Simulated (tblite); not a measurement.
# C2F2S (SMILES FC1=C(F)S1) at GFN2-xTB

Aim: the electronic atomisation energy of C2F2S at GFN2-xTB, from 4 runs. Input form: a Python script.

The calculation is run with tblite 0.8.0.

16 further runs of the same task are left out: 16 set aside as unsound or not needed.

## (1) The system as given

The species is C2F2S (5 atoms), meant as a singlet with charge 0. SMILES: `FC1=C(F)S1`. Geometry: optimised at GFN2-xTB.

Bond lengths: F1–C2 1.300 Å, C2–C3 1.285 Å, C3–F4 1.300 Å, C2–S5 1.847 Å, C3–S5 1.847 Å. Angles: F1–C2–C3 150.3°, F1–C2–S5 140.0°, C3–C2–S5 69.6°, C2–C3–F4 150.4°, C2–C3–S5 69.7°, F4–C3–S5 140.0°, C2–S5–C3 40.7°.

## (2) The harmonic vibrations at GFN2-xTB

Input file molecule.xyz:

```xyz
5

F      0.442953    -0.160981     1.858996
C      0.179957     0.106482     0.613809
C     -0.199096    -0.272790    -0.553444
F     -0.602652    -1.207595    -1.362467
S      0.178838     1.534874    -0.556895
```

Input file job.py:

```python
"""GFN2-xTB harmonic vibrations"""
import json
import numpy as np
from tblite.interface import Calculator
from tblite.interface import symbols_to_numbers
from ase.data import atomic_masses

symbols = list(map(str, np.loadtxt("molecule.xyz", skiprows=2, usecols=0, dtype=str, ndmin=1)))
numbers = np.array(symbols_to_numbers(symbols))
positions = np.loadtxt("molecule.xyz", skiprows=2, usecols=(1, 2, 3), ndmin=2) / 0.5291772

calculator = Calculator("GFN2-xTB", numbers, positions, charge=0, uhf=0)
calculator.set("verbosity", 0)
calculator.set("accuracy", 0.01)
wfn = calculator.singlepoint()
h = 0.005  # bohr
n = positions.size
H, D = np.zeros((n, n)), np.zeros((n, 3))
for a in range(n):
    g, d = [], []
    for sign in (1, -1):
        x = positions.ravel().copy()
        x[a] += sign * h
        calculator.update(x.reshape(-1, 3))
        y = calculator.singlepoint()
        g.append(y.get('gradient').ravel())
        d.append(y.get('dipole'))
    H[a], D[a] = (g[0] - g[1]) / (2 * h), (d[0] - d[1]) / (2 * h)
mass = np.repeat(atomic_masses[numbers], 3)
H = (H + H.T) / 2 / np.sqrt(np.outer(mass, mass))
# project out translations and rotations
com = positions - atomic_masses[numbers] @ positions / atomic_masses[numbers].sum()
T = [np.tile(v, len(numbers)) for v in np.eye(3)] + [np.cross(com, v).ravel() for v in np.eye(3)]
U, sv, _ = np.linalg.svd((np.array(T) * np.sqrt(mass)).T)
Q = U[:, (sv > 1e-3 * sv.max()).sum():]
w, V = np.linalg.eigh(Q.T @ H @ Q)
freq = np.sign(w) * np.sqrt(np.abs(w)) * 5140.487
inten = (((Q @ V).T / np.sqrt(mass)) @ D) ** 2
inten = inten.sum(axis=1) * 974.88
print(f"E = {wfn.get('energy'):.8f} Eh, max gradient {np.abs(wfn.get('gradient')).max():.2e} Eh/bohr")
print("mode   frequency/cm^-1   IR/(km/mol)")
for i, (v, s) in enumerate(zip(freq, inten), 1):
    print(f"{i:4d} {v:14.2f} {s:14.3f}")
zpe = freq[freq > 0].sum() / 2 / 219474.63
print(f"imaginary modes: {(freq < -10).sum()}, zero-point energy {zpe:.6f} Eh = {zpe * 627.5095:.4f} kcal/mol")
out = {k: np.asarray(wfn.get(k)).tolist() for k in ("energy", "gradient", "charges", "dipole", "orbital-energies", "orbital-occupations")}
out.update(symbols=symbols, positions=(positions * 0.529177210903).tolist(), frequencies=freq.tolist(), intensities=inten.tolist(), zpe=zpe)
json.dump(out, open("results.json", "w"))
```

Run with:

```
$ python job.py
```

Output:

```text
E = -16.86501922 Eh, max gradient 2.39e-05 Eh/bohr
mode   frequency/cm^-1   IR/(km/mol)
   1         236.52         23.473
   2         241.21          0.001
   3         257.20          0.671
   4         275.52         11.503
   5         502.93          0.031
   6         645.97          9.660
   7         886.87         81.842
   8        1233.66        420.871
   9        2041.78         92.634
imaginary modes: 0, zero-point energy 0.014402 Eh = 9.0373 kcal/mol
```

Run time: 0.38 s. Hardware: 1 thread of Intel Xeon at 2.70GHz, shared host.

## (3) The C atom: a single-point energy at GFN2-xTB

Input file calc.py:

```python
"""GFN2-xTB single point"""
import json
import numpy as np
from tblite.interface import Calculator
from tblite.interface import symbols_to_numbers

geometry = """
C      0.000000     0.000000     0.000000
"""
lines = [l.split() for l in geometry.strip().splitlines()]
symbols = [l[0] for l in lines]
numbers = np.array(symbols_to_numbers(symbols))
positions = np.array([l[1:4] for l in lines], float) / 0.52917721

calculator = Calculator("GFN2-xTB", numbers, positions, charge=0, uhf=2)
calculator.set("verbosity", 0)
calculator.set("accuracy", 0.1)
calculator.add("spin-polarization", 1.0)
result = calculator.singlepoint()

print(f"Total energy: {result.get('energy') * 27.211386:.8f} eV")
eps = np.atleast_2d(result.get("orbital-energies")) * 27.211386
occ = np.atleast_2d(result.get("orbital-occupations"))
filled = occ.sum(axis=0) if eps.shape[0] == 1 else occ[0]
homo = np.nonzero(filled > 0.5)[0].max()
print(f"HOMO {eps[0, homo]:.4f} eV")
if homo + 1 < eps.shape[1]:
    print(f"LUMO {eps[0, homo + 1]:.4f} eV, gap {eps[0, homo + 1] - eps[0, homo]:.4f} eV")
mu = result.get("dipole") * 2.541746
print(f"Dipole moment: {np.linalg.norm(mu):.4f} D, components " + " ".join(f"{c:.4f}" for c in mu))
q = result.get("charges")
print("Charges:", " ".join(f"{s}{i + 1}={c:+.4f}" for i, (s, c) in enumerate(zip(symbols, q))))
out = {k: np.asarray(result.get(k)).tolist() for k in ("energy", "gradient", "charges", "dipole", "orbital-energies", "orbital-occupations")}
out.update(symbols=symbols, positions=(positions * 0.529177210903).tolist())
json.dump(out, open("results.json", "w"))
```

Run the same way, it converges to -1.83865 Eh (log not shown).

## (4) The F atom: the energy at GFN2-xTB

Input file run.py:

```python
import json
import numpy as np
from tblite.interface import Calculator
from tblite.interface import symbols_to_numbers

geometry = """
F      0.000000     0.000000     0.000000
"""
lines = [l.split() for l in geometry.strip().splitlines()]
symbols = [l[0] for l in lines]
numbers = np.array(symbols_to_numbers(symbols))
positions = np.array([l[1:4] for l in lines], float) / 0.52917721

calculator = Calculator("GFN2-xTB", numbers, positions, charge=0, uhf=1)
calculator.set("accuracy", 0.1)
calculator.add("spin-polarization", 1.0)
result = calculator.singlepoint()

print(f"Energy: {result.get('energy') * 627.5095:.8f} kcal/mol")
eps = np.atleast_2d(result.get("orbital-energies")) * 27.211386
occ = np.atleast_2d(result.get("orbital-occupations"))
filled = occ.sum(axis=0) if eps.shape[0] == 1 else occ[0]
homo = np.nonzero(filled > 0.5)[0].max()
print("  MO   occupation   energy/eV")
for i in range(max(0, homo - 4), min(eps.shape[1], homo + 5)):
    print(f"{i + 1:4d} {filled[i]:10.4f} {eps[0, i]:12.4f}")
mu = result.get("dipole") * 2.541746
print(f"Dipole moment: {np.linalg.norm(mu):.4f} D, components " + " ".join(f"{c:.4f}" for c in mu))
q = result.get("charges")
print("Charges:", " ".join(f"{s}{i + 1}={c:+.4f}" for i, (s, c) in enumerate(zip(symbols, q))))
out = {k: np.asarray(result.get(k)).tolist() for k in ("energy", "gradient", "charges", "dipole", "orbital-energies", "orbital-occupations")}
out.update(symbols=symbols, positions=(positions * 0.529177210903).tolist())
json.dump(out, open("results.json", "w"))
```

Run the same way, it converges to -4.63430 Eh (log not shown).

## (5) The S atom: the energy at GFN2-xTB

Input file start.xyz:

```xyz
1

S      0.000000     0.000000     0.000000
```

Input file xtb_job.py:

```python
# GFN2-xTB single point
import json
import numpy as np
from tblite.interface import Calculator
from tblite.interface import symbols_to_numbers

symbols = list(map(str, np.loadtxt("start.xyz", skiprows=2, usecols=0, dtype=str, ndmin=1)))
numbers = np.array(symbols_to_numbers(symbols))
positions = np.loadtxt("start.xyz", skiprows=2, usecols=(1, 2, 3), ndmin=2) / 0.5291772

xtb = Calculator("GFN2-xTB", numbers, positions, charge=0, uhf=2)
xtb.set("accuracy", 0.1)
xtb.add("spin-polarization", 1.0)
sp = xtb.singlepoint()

print(f"Energy: {sp.get('energy') * 2625.4996:.8f} kJ/mol")
eps = np.atleast_2d(sp.get("orbital-energies")) * 27.211386
occ = np.atleast_2d(sp.get("orbital-occupations"))
filled = occ.sum(axis=0) if eps.shape[0] == 1 else occ[0]
homo = np.nonzero(filled > 0.5)[0].max()
print(f"HOMO {eps[0, homo]:.4f} eV")
if homo + 1 < eps.shape[1]:
    print(f"LUMO {eps[0, homo + 1]:.4f} eV, gap {eps[0, homo + 1] - eps[0, homo]:.4f} eV")
mu = sp.get("dipole") * 2.541746
print(f"|mu|: {np.linalg.norm(mu):.4f} D, components " + " ".join(f"{c:.4f}" for c in mu))
q = sp.get("charges")
print("Charges:", " ".join(f"{s}{i + 1}={c:+.4f}" for i, (s, c) in enumerate(zip(symbols, q))))
out = {k: np.asarray(sp.get(k)).tolist() for k in ("energy", "gradient", "charges", "dipole", "orbital-energies", "orbital-occupations")}
out.update(symbols=symbols, positions=(positions * 0.529177210903).tolist())
json.dump(out, open("results.json", "w"))
```

Run the same way, it converges to -3.17746 Eh (log not shown).

## (6) Outcome

Level: GFN2-xTB.

```
                                     quantity         value
                       molecule: total energy  -16.86502 Eh
                      molecule: dipole moment        1.05 D
                        molecule: HOMO energy     -10.49 eV
                        molecule: LUMO energy      -8.05 eV
                      molecule: HOMO–LUMO gap       2.44 eV
           molecule: largest force on an atom    0.001 eV/Å
         molecule: lowest harmonic wavenumber      237 cm⁻¹
        molecule: highest harmonic wavenumber     2042 cm⁻¹
                  molecule: zero-point energy   37.8 kJ/mol
                         C atom: total energy   -1.83865 Eh
                        C atom: dipole moment        0.00 D
C atom: HOMO energy (as the program lists it)     -14.11 eV
             C atom: largest force on an atom    0.000 eV/Å
                         F atom: total energy   -4.63430 Eh
                        F atom: dipole moment        0.00 D
F atom: HOMO energy (as the program lists it)     -16.56 eV
             F atom: largest force on an atom    0.000 eV/Å
                         S atom: total energy   -3.17746 Eh
                        S atom: dipole moment        0.00 D
S atom: HOMO energy (as the program lists it)     -12.22 eV
S atom: LUMO energy (as the program lists it)      -1.08 eV
             S atom: largest force on an atom    0.000 eV/Å
                electronic atomisation energy     20.182 eV
```

In words: Taking the molecule apart into free atoms costs 20.18 eV (465 kcal/mol), before zero-point energy and without spin-orbit coupling. Tight-binding and semi-empirical models aren't fitted to free atoms, so this value can be far from the true one. All 9 modes (molecule) are real, so the shape is a minimum at this level.
